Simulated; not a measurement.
# BClH₂SSi with the probe Na+: a probe moved round a molecule

How does the energy of BClH₂SSi (SMILES B[Si](=S)Cl) with the probe Na+ change over two coordinates at once? A grid of runs gives the map.

The runs use an electronic-structure code; RKS PBE-D4/def2-SVP.

### 1 Starting geometry

6 atoms, charge 0, spin multiplicity 1.

Atoms are counted from 1 here; the program's logs count them from 0.

Bond lengths: B1–Si2 1.976 Å, B1–H5 1.214 Å, B1–H6 1.213 Å, Si2–S3 1.971 Å, Si2–Cl4 2.074 Å. Angles: Si2–B1–H5 119.9°, Si2–B1–H6 119.8°, H5–B1–H6 120.0°, B1–Si2–S3 116.7°, B1–Si2–Cl4 117.3°, S3–Si2–Cl4 126.1°.

Geometry (Å):

```
B    -0.3926    1.0033   -0.1830
Si    0.3132   -0.8149    0.1358
S     0.8165   -1.2554    1.9897
Cl    0.4645   -2.0773   -1.5032
H    -1.5744    1.2293   -0.0237
H     0.3728    1.9152   -0.4156
```

This geometry comes from a loose relaxation at PBE in a small basis, which is not shown.

### 2 Geometry optimisation

File input.yaml:

```yaml
crystal:
  periodic: [false, false, false]
  atoms:
    - { symbol: B, position_ang: [-0.392589, 1.003261, -0.183027] }
    - { symbol: Si, position_ang: [0.313183, -0.814934, 0.135782] }
    - { symbol: S, position_ang: [0.81655, -1.255426, 1.98972] }
    - { symbol: Cl, position_ang: [0.464549, -2.07731, -1.503192] }
    - { symbol: H, position_ang: [-1.574445, 1.229254, -0.023698] }
    - { symbol: H, position_ang: [0.372752, 1.915156, -0.415585] }
basis:
  gaussian: { orbitals: def2-SVP }
hamiltonian:
  xc: pbe
  dispersion: d4
output:
  forces: true
relax:
  f_tol: 0.003
  max_steps: 120
```

Launch:

```
$ dft run input.yaml --threads 1 --pin off --max-ram 2560MiB --backend cpu --events-out ev --progress --plain --runs-dir out
```

Output:

```text
Warning: RAYON_NUM_THREADS=1 ignored (pool sized by the plan → 1); use --threads N
The last accepted step is kept in <dir> (removed where the run ends without a failure and the disk answers)
Engine: dft, aarch64-unknown-linux-gnu
Functional definition: PBE
  parameter kappa = 0.804
  parameter beta = 0.06672455060314922
  exchange = pbe_x(kappa = kappa, mu = beta*pi^2/3)
  correlation = pbe_c(beta = beta)
866 factors; their error is unknown
mean field evaluation 1: about -31917.6174 eV, gradient 2.4e1 eV
mean field evaluation 2: about -31913.6224 eV, gradient 4.1e1 eV
mean field evaluation 4: about -31919.7485 eV, gradient 5.7e0 eV
mean field evaluation 8: about -31919.8704 eV, gradient 1.7e-1 eV
mean field evaluation 16: about -31919.8044 eV, gradient 3.0e-5 eV
mean field -31919.80436479 eV, -1173.0311743856 hartree, gradient 3.0e-5 eV, S^2 0.000000; 0 other end points of the search recorded, 0 dependent functions left out
the calculation of the forces begins
reference -31919.80439579 eV, -1173.0311755248 hartree; 27, 27 occupied and 51, 51 virtual orbitals, 866 factors
relax step   1: F+E_penalty+E_count = -31919.98809443 eV  Δ(F+E_penalty+E_count) = +0.000e0 eV  max|allowed force component| = 1.599e-2 eV/Å  Δτ_max = 0.0000 Å  (27 SCF iters, accepted)
these checks for a lower state are left out or cut short: starts, cluster_reference, orbital_swaps, neighbouring_geometries, increment
866 factors; their error is unknown
mean field -31919.80447938 eV, -1173.0311785967 hartree, gradient 2.2e-5 eV, S^2 0.000000; 0 other end points of the search recorded, 0 dependent functions left out
the calculation of the forces begins
reference -31919.80451039 eV, -1173.0311797364 hartree; 27, 27 occupied and 51, 51 virtual orbitals, 866 factors
relax step   2: F+E_penalty+E_count = -31919.98821992 eV  Δ(F+E_penalty+E_count) = -1.255e-4 eV  max|allowed force component| = 1.661e-2 eV/Å  Δτ_max = 0.0050 Å  (24 SCF iters, accepted)
these checks for a lower state are left out or cut short: starts, cluster_reference, orbital_swaps, neighbouring_geometries, increment
866 factors; their error is unknown
mean field -31919.80468090 eV, -1173.0311860024 hartree, gradient 8.2e-6 eV, S^2 0.000000; 0 other end points of the search recorded, 0 dependent functions left out
the calculation of the forces begins
reference -31919.80471195 eV, -1173.0311871435 hartree; 27, 27 occupied and 51, 51 virtual orbitals, 866 factors
relax step   3: F+E_penalty+E_count = -31919.98846599 eV  Δ(F+E_penalty+E_count) = -2.461e-4 eV  max|allowed force component| = 5.666e-2 eV/Å  Δτ_max = 0.0191 Å  (30 SCF iters, accepted)
these checks for a lower state are left out or cut short: starts, cluster_reference, orbital_swaps, neighbouring_geometries, increment
866 factors; their error is unknown
mean field evaluation 32: about -31919.8723 eV, gradient 6.7e-3 eV
mean field -31919.80477445 eV, -1173.0311894402 hartree, gradient 7.9e-6 eV, S^2 0.000000; 0 other end points of the search recorded, 0 dependent functions left out
the calculation of the forces begins
reference -31919.80480554 eV, -1173.0311905830 hartree; 27, 27 occupied and 51, 51 virtual orbitals, 866 factors
relax step   4: F+E_penalty+E_count = -31919.98860922 eV  Δ(F+E_penalty+E_count) = -1.432e-4 eV  max|allowed force component| = 5.748e-2 eV/Å  Δτ_max = 0.0216 Å  (29 SCF iters, accepted)
these checks for a lower state are left out or cut short: starts, cluster_reference, orbital_swaps, neighbouring_geometries, increment
866 factors; their error is unknown
mean field -31919.80494743 eV, -1173.0311957971 hartree, gradient 7.6e-6 eV, S^2 0.000000; 0 other end points of the search recorded, 0 dependent functions left out
the calculation of the forces begins
reference -31919.80497852 eV, -1173.0311969397 hartree; 27, 27 occupied and 51, 51 virtual orbitals, 866 factors
relax step   5: F+E_penalty+E_count = -31919.98883137 eV  Δ(F+E_penalty+E_count) = -2.222e-4 eV  max|allowed force component| = 4.170e-2 eV/Å  Δτ_max = 0.0093 Å  (31 SCF iters, accepted)
these checks for a lower state are left out or cut short: starts, cluster_reference, orbital_swaps, neighbouring_geometries, increment
866 factors; their error is unknown
mean field -31919.80500626 eV, -1173.0311979592 hartree, gradient 7.2e-6 eV, S^2 0.000000; 0 other end points of the search recorded, 0 dependent functions left out
the calculation of the forces begins
reference -31919.80503734 eV, -1173.0311991013 hartree; 27, 27 occupied and 51, 51 virtual orbitals, 866 factors
relax step   6: F+E_penalty+E_count = -31919.98902142 eV  Δ(F+E_penalty+E_count) = -1.900e-4 eV  max|allowed force component| = 1.206e-2 eV/Å  Δτ_max = 0.0183 Å  (30 SCF iters, accepted)
these checks for a lower state are left out or cut short: starts, cluster_reference, orbital_swaps, neighbouring_geometries, increment
866 factors; their error is unknown
mean field -31919.80490534 eV, -1173.0311942506 hartree, gradient 7.2e-6 eV, S^2 0.000000; 0 other end points of the search recorded, 0 dependent functions left out
the calculation of the forces begins
reference -31919.80493642 eV, -1173.0311953924 hartree; 27, 27 occupied and 51, 51 virtual orbitals, 866 factors
relax step   7: F+E_penalty+E_count = -31919.98907491 eV  Δ(F+E_penalty+E_count) = -5.349e-5 eV  max|allowed force component| = 2.906e-2 eV/Å  Δτ_max = 0.0208 Å  (30 SCF iters, accepted)
these checks for a lower state are left out or cut short: starts, cluster_reference, orbital_swaps, neighbouring_geometries, increment
866 factors; their error is unknown
mean field -31919.80492115 eV, -1173.0311948313 hartree, gradient 8.0e-5 eV, S^2 0.000000; 0 other end points of the search recorded, 0 dependent functions left out
the calculation of the forces begins
reference -31919.80495222 eV, -1173.0311959732 hartree; 27, 27 occupied and 51, 51 virtual orbitals, 866 factors
relax step   8: F+E_penalty+E_count = -31919.98909615 eV  Δ(F+E_penalty+E_count) = -2.124e-5 eV  max|allowed force component| = 8.570e-3 eV/Å  Δτ_max = 0.0017 Å  (21 SCF iters, accepted)
these checks for a lower state are left out or cut short: starts, cluster_reference, orbital_swaps, neighbouring_geometries, increment
866 factors; their error is unknown
mean field evaluation 64: about -31919.8048 eV, gradient 1.4e-1 eV
mean field -31919.80491817 eV, -1173.0311947218 hartree, gradient 9.6e-6 eV, S^2 0.000000; 0 other end points of the search recorded, 0 dependent functions left out
the calculation of the forces begins
reference -31919.80494924 eV, -1173.0311958636 hartree; 27, 27 occupied and 51, 51 virtual orbitals, 866 factors
relax step   9: F+E_penalty+E_count = -31919.98909681 eV  Δ(F+E_penalty+E_count) = -6.608e-7 eV  max|allowed force component| = 9.695e-3 eV/Å  Δτ_max = 0.0035 Å  (23 SCF iters, accepted)
these checks for a lower state are left out or cut short: starts, cluster_reference, orbital_swaps, neighbouring_geometries, increment
866 factors; their error is unknown
mean field -31919.80492631 eV, -1173.0311950208 hartree, gradient 1.3e-5 eV, S^2 0.000000; 0 other end points of the search recorded, 0 dependent functions left out
the calculation of the forces begins
reference -31919.80495738 eV, -1173.0311961627 hartree; 27, 27 occupied and 51, 51 virtual orbitals, 866 factors
relax step  10: F+E_penalty+E_count = -31919.98910567 eV  Δ(F+E_penalty+E_count) = -8.863e-6 eV  max|allowed force component| = 3.106e-4 eV/Å  Δτ_max = 0.0014 Å  (22 SCF iters, accepted)
866 factors; their error is unknown
mean field -31919.80492631 eV, -1173.0311950208 hartree, gradient 1.3e-5 eV, S^2 0.000000; 1 other end points of the search recorded, 0 dependent functions left out
the calculation of the forces begins
reference -31919.80495738 eV, -1173.0311961627 hartree; 27, 27 occupied and 51, 51 virtual orbitals, 866 factors
Total energy: -31919.98913674 eV, -1173.0379646295 hartree
Atom 0 at    -0.390146     1.003442    -0.175115 Å, force    -0.000214    -0.000301     0.000041 eV/Å
Atom 1 at     0.306833    -0.822218     0.073989 Å, force     0.000141     0.000271     0.000155 eV/Å
Atom 2 at     0.787906    -1.175250     1.954830 Å, force    -0.000116    -0.000002    -0.000128 eV/Å
Atom 3 at     0.479705    -2.149213    -1.507764 Å, force     0.000082    -0.000060    -0.000086 eV/Å
Atom 4 at    -1.568931     1.223662     0.011016 Å, force    -0.000204     0.000119     0.000160 eV/Å
Atom 5 at     0.384633     1.919577    -0.356957 Å, force     0.000311    -0.000026    -0.000142 eV/Å
Dipole moment:    -0.132809     0.191230    -0.342989 e Å
```

Wall time 22 s (1 thread of Arm Neoverse V2, shared host); peak memory 0.14 GiB.

The steps of the relaxation:

```
step  energy from step 1 (eV)  largest force component (eV/Å)
   1                   0.0000                          0.0160
   2                  -0.0001                          0.0166
   3                  -0.0004                          0.0567
   4                  -0.0005                          0.0575
   5                  -0.0007                          0.0417
   6                  -0.0009                          0.0121
   7                  -0.0010                          0.0291
   8                  -0.0010                          0.0086
   9                  -0.0010                          0.0097
  10                  -0.0010                          0.0003
```

Distances of close pairs at the start and the end, largest changes first:

```
   bond  before (Å)  after (Å)  change (Å)
 B1–Si2       1.976      1.970      -0.006
Si2–Cl4       2.074      2.072      -0.002
 Si2–S3       1.971      1.973      +0.002
  B1–H6       1.213      1.214      +0.001
  B1–H5       1.214      1.214      -0.000
```

### 3 The grid

The probe is moved over a plane parallel to the molecule's main plane, 3.35 Å above it (x and y are the axes of that plane, centred on the molecule).

- x of the probe's Na atom: 11 values from −3.15 to 3.15 Å
- y of the probe's Na atom: 13 values from −3.78 to 3.78 Å

Nothing else is relaxed (molecule and probe rigid). Energies count from molecule and probe far apart, each relaxed in its own basis (no counterpoise correction). Points are written as (first, second).

The probe Na+ moves over a plane: parallel to the molecule's main plane, 3.35 Å above it. The molecule is turned into the frame of its main axes, as the inputs below show.

Of the runs on the grid, 3 are shown in the steps below; the others differ only in the two coordinates.

### 4 The run at (2.52 Å, 0.63 Å)

File input.yaml:

```yaml
crystal:
  periodic: [false, false, false]
  atoms:
    - { symbol: B, position_ang: [0.85471, 1.735, 4.9e-05] }
    - { symbol: Si, position_ang: [-0.03175, -0.024277, -0.000154] }
    - { symbol: S, position_ang: [1.272708, -1.504822, 5.1e-05] }
    - { symbol: Cl, position_ang: [-2.095668, -0.205901, 5.3e-05] }
    - { symbol: H, position_ang: [1.193954, 2.23312, 1.053361] }
    - { symbol: H, position_ang: [1.195565, 2.232877, -1.052847] }
    - { symbol: Na, position_ang: [2.52, 0.63, 3.35] }
total_charge: 1
basis:
  gaussian: { orbitals: def2-SVP }
hamiltonian:
  xc: pbe
  dispersion: d4
output:
  forces: true
```

Launch:

```
$ dft run input.yaml --threads 1 --pin off --max-ram 2560MiB --backend cpu --events-out ev --progress --plain --runs-dir out
```

Output:

```text
Warning: RAYON_NUM_THREADS=1 ignored (pool sized by the plan → 1); use --threads N
[... 6 set-up lines as earlier in the session ...]
1041 factors; their error is unknown
mean field evaluation 1: about -36321.6402 eV, gradient 3.5e1 eV
mean field evaluation 2: about -36317.1264 eV, gradient 4.7e1 eV
mean field evaluation 4: about -36325.8275 eV, gradient 4.4e0 eV
mean field evaluation 8: about -36325.8949 eV, gradient 2.6e-1 eV
mean field evaluation 16: about -36325.7935 eV, gradient 1.9e-4 eV
mean field -36325.79346405 eV, -1334.9482872967 hartree, gradient 4.6e-5 eV, S^2 0.000000; 0 other end points of the search recorded, 0 dependent functions left out
the calculation of the forces begins
reference -36325.79352237 eV, -1334.9482894398 hartree; 32, 32 occupied and 61, 61 virtual orbitals, 1041 factors
Total energy: -36326.09454851 eV, -1334.9593519463 hartree
Atom 0 at     0.854710     1.735000     0.000049 Å, force    -0.091005    -0.126558    -0.169593 eV/Å
Atom 1 at    -0.031750    -0.024277    -0.000154 Å, force    -0.790433     0.145345    -0.104462 eV/Å
Atom 2 at     1.272708    -1.504822     0.000051 Å, force     0.348307    -0.040217     0.325974 eV/Å
Atom 3 at    -2.095668    -0.205901     0.000053 Å, force     0.452329     0.039698    -0.020220 eV/Å
Atom 4 at     1.193954     2.233120     1.053361 Å, force     0.159868     0.086159     0.185006 eV/Å
Atom 5 at     1.195565     2.232877    -1.052847 Å, force     0.010252     0.018804     0.099549 eV/Å
Atom 6 at     2.520000     0.630000     3.350000 Å, force    -0.089316    -0.123232    -0.316253 eV/Å
Dipole moment:     1.725156     1.042598     2.363567 e Å
```

It took 4 s on 1 thread of Arm Neoverse V2, shared host; peak memory 0.13 GiB.

Energy on the map's scale: −0.43 eV.

[end of part 1 of 2]
